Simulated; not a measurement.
# Ta2Ru: further runs on a relaxed guess, part 3 of 4

This session takes a relaxed cell of Ta2Ru and sets out to see whether it has a gap, which orbitals make up the states near it and how charge is shared, tighten the relaxation, test it by its phonons and see how the gap depends on the functional.

DFT PBE, scalar-relativistic, plane waves, PAW.

## 5. Zone-centre modes

The input, input.yaml:

```yaml
crystal:
  lattice:
    - [-1.6004345263, 1.6004345263, 4.906062854]
    - [1.6004345263, -1.6004345263, 4.906062854]
    - [1.6004345263, 1.6004345263, -4.906062854]
  atoms:
    - { symbol: Ta, position: [0.6623821497, 0.6623821497, 0.0] }
    - { symbol: Ta, position: [0.3376178503, 0.3376178503, 0.0] }
    - { symbol: Ru, position: [0.0, 0.0, 0.0] }
basis:
  ecutwfc: 420
kpoints:
  mp_grid: { grid: [20, 20, 20] }
hamiltonian:
  xc: pbe
scf:
  occupations: { method: fermi_dirac, width: 0.15 }
output:
  eigenvalues: true
phonons:
  method: dfpt
  eigenvectors: true
```

Started as:

```bash
dft run input.yaml --threads 1 --pin off --max-ram 2560MiB --backend cpu --events-out ev --progress --plain --runs-dir out
```

The log of the run:

```text
Warning: RAYON_NUM_THREADS=1 ignored (pool sized by the plan → 1); use --threads N
band count auto-derived: 27 (N_el = 42.0; filled up to band 21; 26 by the electrons, moments and atoms)
zone centre: on kpoints.mp_grid the ground state, and the responses unless they are solved on pairs of k-points, stand on 1166 of the mesh's 8000 k-points, reduced under 4 symmetry operations, with k and −k counted as one. Each operation leaves every solved displacement unchanged or reverses it
Engine: dft, x86_64-unknown-linux-gnu
Pseudopotentials: kind: paw
Pseudopotential: Ta, paw, valence charge 13, recommended cutoff 420 eV (normal), Ta.paw
Pseudopotential: Ru, paw, valence charge 16, recommended cutoff 420 eV (normal), Ru.paw
Functional definition: PBE
  parameter kappa = 0.804
  parameter beta = 0.06672455060314922
  exchange = pbe_x(kappa = kappa, mu = beta*pi^2/3)
  correlation = pbe_c(beta = beta)
Crystal: 3 atoms, lattice volume = 50.265 Å³
Basis set: ecut = 420 eV, 965 PW (Γ), exchange–correlation on 80×80×80 points (8 copies of the dense FFT grid, shifted against one another)
Bands: 27, of which v1, the nominal top of the filled ones, is band 21 counted from 1 (20 counted from 0)
Symmetry: 16 space group operations
k-points: 1166 of 8000 (irreducible under 4 space group operations, time reversal used)
Non-local potential: Ta, projectors of the file, l = 0: 3, l = 1: 2, l = 2: 2, l = 3: 1
Non-local potential: Ru, projectors of the file, l = 0: 3, l = 1: 2, l = 2: 2, l = 3: 1
PAW form: soft (Blöchl's): semilocal exchange-correlation on the pseudo side does not see the compensation charge
PAW one-centre angular grid: Ta, 590 points (default); XC on 64 Gauss nodes
PAW one-centre angular grid: Ru, 590 points (default); XC on 64 Gauss nodes
Initial density: superposition of atomic densities (neutral atoms: chi_scale 0, normalization atom), corrected by the library's trained network
Initial wavefunctions: pseudopotential atomic-orbital guess
Functional: x = pbe(κ = 0.804, μ = 0.2195149727645171), c = pbe(β = 0.06672455060314922)
SCF iter   1: F=—  HF=-25744.177417 eV  |F-HF|=—  |Δ(HF+E_count)|=         —  Δρ=1.25e-2  dr2=2.28e-1  ethr=1.77e-3  ⟨swp⟩=4.9  Hψ=119275  notcnv=0
preconditioner: auto → Kerker (q_TF=auto, 2.648 Å⁻¹)  [metal: Δε(μ)=0.001 eV  Ē_g=5.179 eV  σ=0.150 eV  W_gap=0.00  n_scr=12 (ndim 8)  ℏωp=22.2 eV  f_vac=0.000  D(μ)=2.31/eV (n_scr^D=24)]
SCF iter   2: F=—  HF=-25744.162771 eV  |F-HF|=—  |Δ(HF+E_count)|=   1.46e-2  Δρ=7.05e-3  dr2=8.69e-2  ethr=5.43e-4  ⟨swp⟩=1.0  Hψ=40810  notcnv=0
SCF iter   3: F=—  HF=-25744.150656 eV  |F-HF|=—  |Δ(HF+E_count)|=   1.21e-2  Δρ=1.14e-3  dr2=1.12e-3  ethr=2.07e-4  ⟨swp⟩=1.6  Hψ=35097  notcnv=0
SCF iter   4: F=—  HF=-25744.150323 eV  |F-HF|=—  |Δ(HF+E_count)|=   3.33e-4  Δρ=2.47e-4  dr2=4.12e-5  ethr=2.67e-6  ⟨swp⟩=2.0  Hψ=49526  notcnv=0
SCF iter   5: F=—  HF=-25744.150317 eV  |F-HF|=—  |Δ(HF+E_count)|=   6.34e-6  Δρ=9.85e-5  dr2=8.38e-6  ethr=9.81e-8  ⟨swp⟩=2.0  Hψ=44794  notcnv=0
SCF iter   6: F=—  HF=-25744.150317 eV  |F-HF|=—  |Δ(HF+E_count)|=   1.71e-7  Δρ=1.36e-5  dr2=8.16e-8  ethr=1.99e-8  ⟨swp⟩=1.3  Hψ=32276  notcnv=0
SCF iter   7: F=—  HF=-25744.150316 eV  |F-HF|=—  |Δ(HF+E_count)|=   4.91e-7  Δρ=3.02e-6  dr2=4.64e-9  ethr=1.94e-10  ⟨swp⟩=2.0  Hψ=56676  notcnv=0
SCF iter   8: F=—  HF=-25744.150316 eV  |F-HF|=—  |Δ(HF+E_count)|=  9.93e-10  Δρ=6.02e-7  dr2=2.05e-10  ethr=1.10e-11  ⟨swp⟩=2.2  Hψ=42393  notcnv=0
SCF iter   9: F=-25744.150316 eV  HF=-25744.150316 eV  |F-HF|=3.64e-12  |Δ(HF+E_count)|=  2.91e-11  Δρ=1.12e-7  dr2=7.51e-12  ethr=1.00e-12  ⟨swp⟩=5.0  Hψ=151880  notcnv=0
the search or the solves at the SCF's close seem to have found levels that the self-consistency loop had missed (the run counts 6). By its estimate they hold under 1e-12 electrons; where the run keeps them, the occupations were computed again with them
SCF 1 converged in 9 iterations: F = -25744.150316 eV  dr2 = 7.51e-12
DFPT response loops at Γ: preconditioner auto → Kerker (q_TF=auto, 2.648 Å⁻¹) (partly filled bands, converged f_vac=0.000); β = 1.00, the filter's whole step (`scf.mixing.beta` (0.50) is not read by the response loops under this deck's `scf.mixing.preconditioner`; to damp them name `kerker` or `kerker_dos`, under which they read `scf.mixing.beta`, and type it under 1.00, their step now; both keys bind the ground state too); Broyden in place of MSR1
the response loops of the zone centre start from zero, take more passes and end by a threshold: the memory limit or budget leaves too little room for the subspace of the ground state's own states beside the solves, or none could be made (phonons.method)
SCF converged after 9 iterations
Free energy (F): -25744.150316 eV
Harris-Foulkes:  -25744.150316 eV  (|F-HF|=3.64e-12)
Internal energy: -25743.981448 eV  (E = F + TS)
E sigma→0 (E₀):  -25744.065882 eV
Entropy (-TS):   -0.168868 eV (-56.289 meV/atom)
Fermi energy:    20.383300 eV
--- Per-component energies (eV) ---
  E_band       = -293.067200
  E_kinetic    = 1244.842253
  E_local      = -2557.745651  (includes V_loc(G=0)·N_el)
  E_nonlocal   = 371.536562
  E_hartree    = 871.466154
  E_xc         = -627.438484
  E_vxc        = -647.212589  (∫ρ·V_xc dr)
  E_paw        = -20253.796008  (= ΣΔE_a)
  E_vpaw       = -447.420135  (= ΣTr[D̂ρ^β])
  E_aug_tail   = 0.000119  (compensation charges beyond the density's cutoff)
  E_ewald      = -4792.846392
  E_smearing   = -0.168868  (= −TS)
  E_closure    = 0.000000  (closes the sum)
  Σ components = -25744.150316   (vs F -25744.150316, Δ=0.00e0)
--- Band table (eV; the first three rows and the last of 1166) ---
  k-point 0: bands = ["-52.6921", "-47.7137", "-47.6009", "-22.6930", "-22.6645", "-22.6645", "-14.5563", "-14.2367", "-14.2367", "-13.9071", "-13.8390", "-13.8390", "11.7971", "15.8044", "15.9956", "16.3602", "16.9846", "18.2647", "18.2647", "18.4761", "21.3323", "21.3323", "21.9304", "22.1305", "22.2376", "22.2376", "22.7948"]
  k-point 1: bands = ["-52.6918", "-47.7119", "-47.6016", "-22.6929", "-22.6667", "-22.6666", "-14.5541", "-14.2453", "-14.2427", "-13.8993", "-13.8532", "-13.8427", "11.9098", "15.8468", "16.0442", "16.4042", "17.0028", "18.2662", "18.2990", "18.4262", "21.0847", "21.3010", "21.3492", "22.0317", "22.0338", "22.3779", "23.1297"]
  k-point 2: bands = ["-52.6908", "-47.7066", "-47.6038", "-22.6924", "-22.6732", "-22.6725", "-14.5490", "-14.2703", "-14.2572", "-13.8928", "-13.8799", "-13.8537", "12.2380", "15.9735", "16.1845", "16.5171", "17.0545", "18.2578", "18.2605", "18.3542", "20.3447", "20.6799", "21.4211", "21.9221", "21.9264", "22.6070", "23.0471"]
  k-point 1165: bands = ["-52.6920", "-47.7092", "-47.6057", "-22.6901", "-22.6648", "-22.6648", "-14.4017", "-14.2373", "-14.2373", "-14.0777", "-13.8369", "-13.8369", "13.7199", "14.1477", "15.0654", "15.0801", "18.1431", "18.1431", "18.6675", "19.0916", "20.1451", "20.1451", "20.3459", "21.6057", "21.8830", "24.6118", "25.3346"]
--- Phonons (Γ-DFPT): 4 representative perturbations + reference, on 1166 of 8000 k-points (Σ response iterations 27) ---
  k mesh reduced under 4 symmetry operations, with k and −k counted as one. Each operation leaves every solved displacement unchanged or reverses it
  ASR residual: 1.305e-3 → 0.000e0 eV/Å²; symmetrization residual: 6.567e-5 eV/Å²
  ASR residual per site (eV/Å²): 9.28e-4 9.28e-4 1.31e-3
  Γ frequencies (cm⁻¹): 0.00 0.00 0.00 138.85 138.85 150.43 150.43 187.55 190.27
  non-analytic LO–TO correction: not included (Born effective charges unavailable; polar crystals: no LO–TO splitting at Γ)
```

It took 27 min on 1 thread of AMD EPYC 7R43 (Zen 3), shared host; peak memory 2 GiB.

The optical modes at Γ, the three translations left out (i: imaginary):

| cm⁻¹ | modes |
| --- | --- |
| 139 | 2 |
| 150 | 2 |
| 188 | 1 |
| 190 | 1 |

Displacements in the lowest optical mode (139 cm⁻¹), eigenvector over the root of the mass, scaled so that the longest move is 1. It is one member of a degenerate level, so its direction within the level is arbitrary.

| atom | x | y | z |
| --- | --- | --- | --- |
| Ta1 | 0.28 | 0.00 | 0.00 |
| Ta2 | 0.28 | 0.00 | 0.00 |
| Ru3 | -1.00 | 0.00 | 0.00 |

Displacements in the highest mode (190 cm⁻¹), eigenvector over the root of the mass, scaled so that the longest move is 1.

| atom | x | y | z |
| --- | --- | --- | --- |
| Ta1 | 0.00 | 0.00 | 0.28 |
| Ta2 | 0.00 | 0.00 | 0.28 |
| Ru3 | 0.00 | 0.00 | -1.00 |

(Part 3 of 4 ends here.)
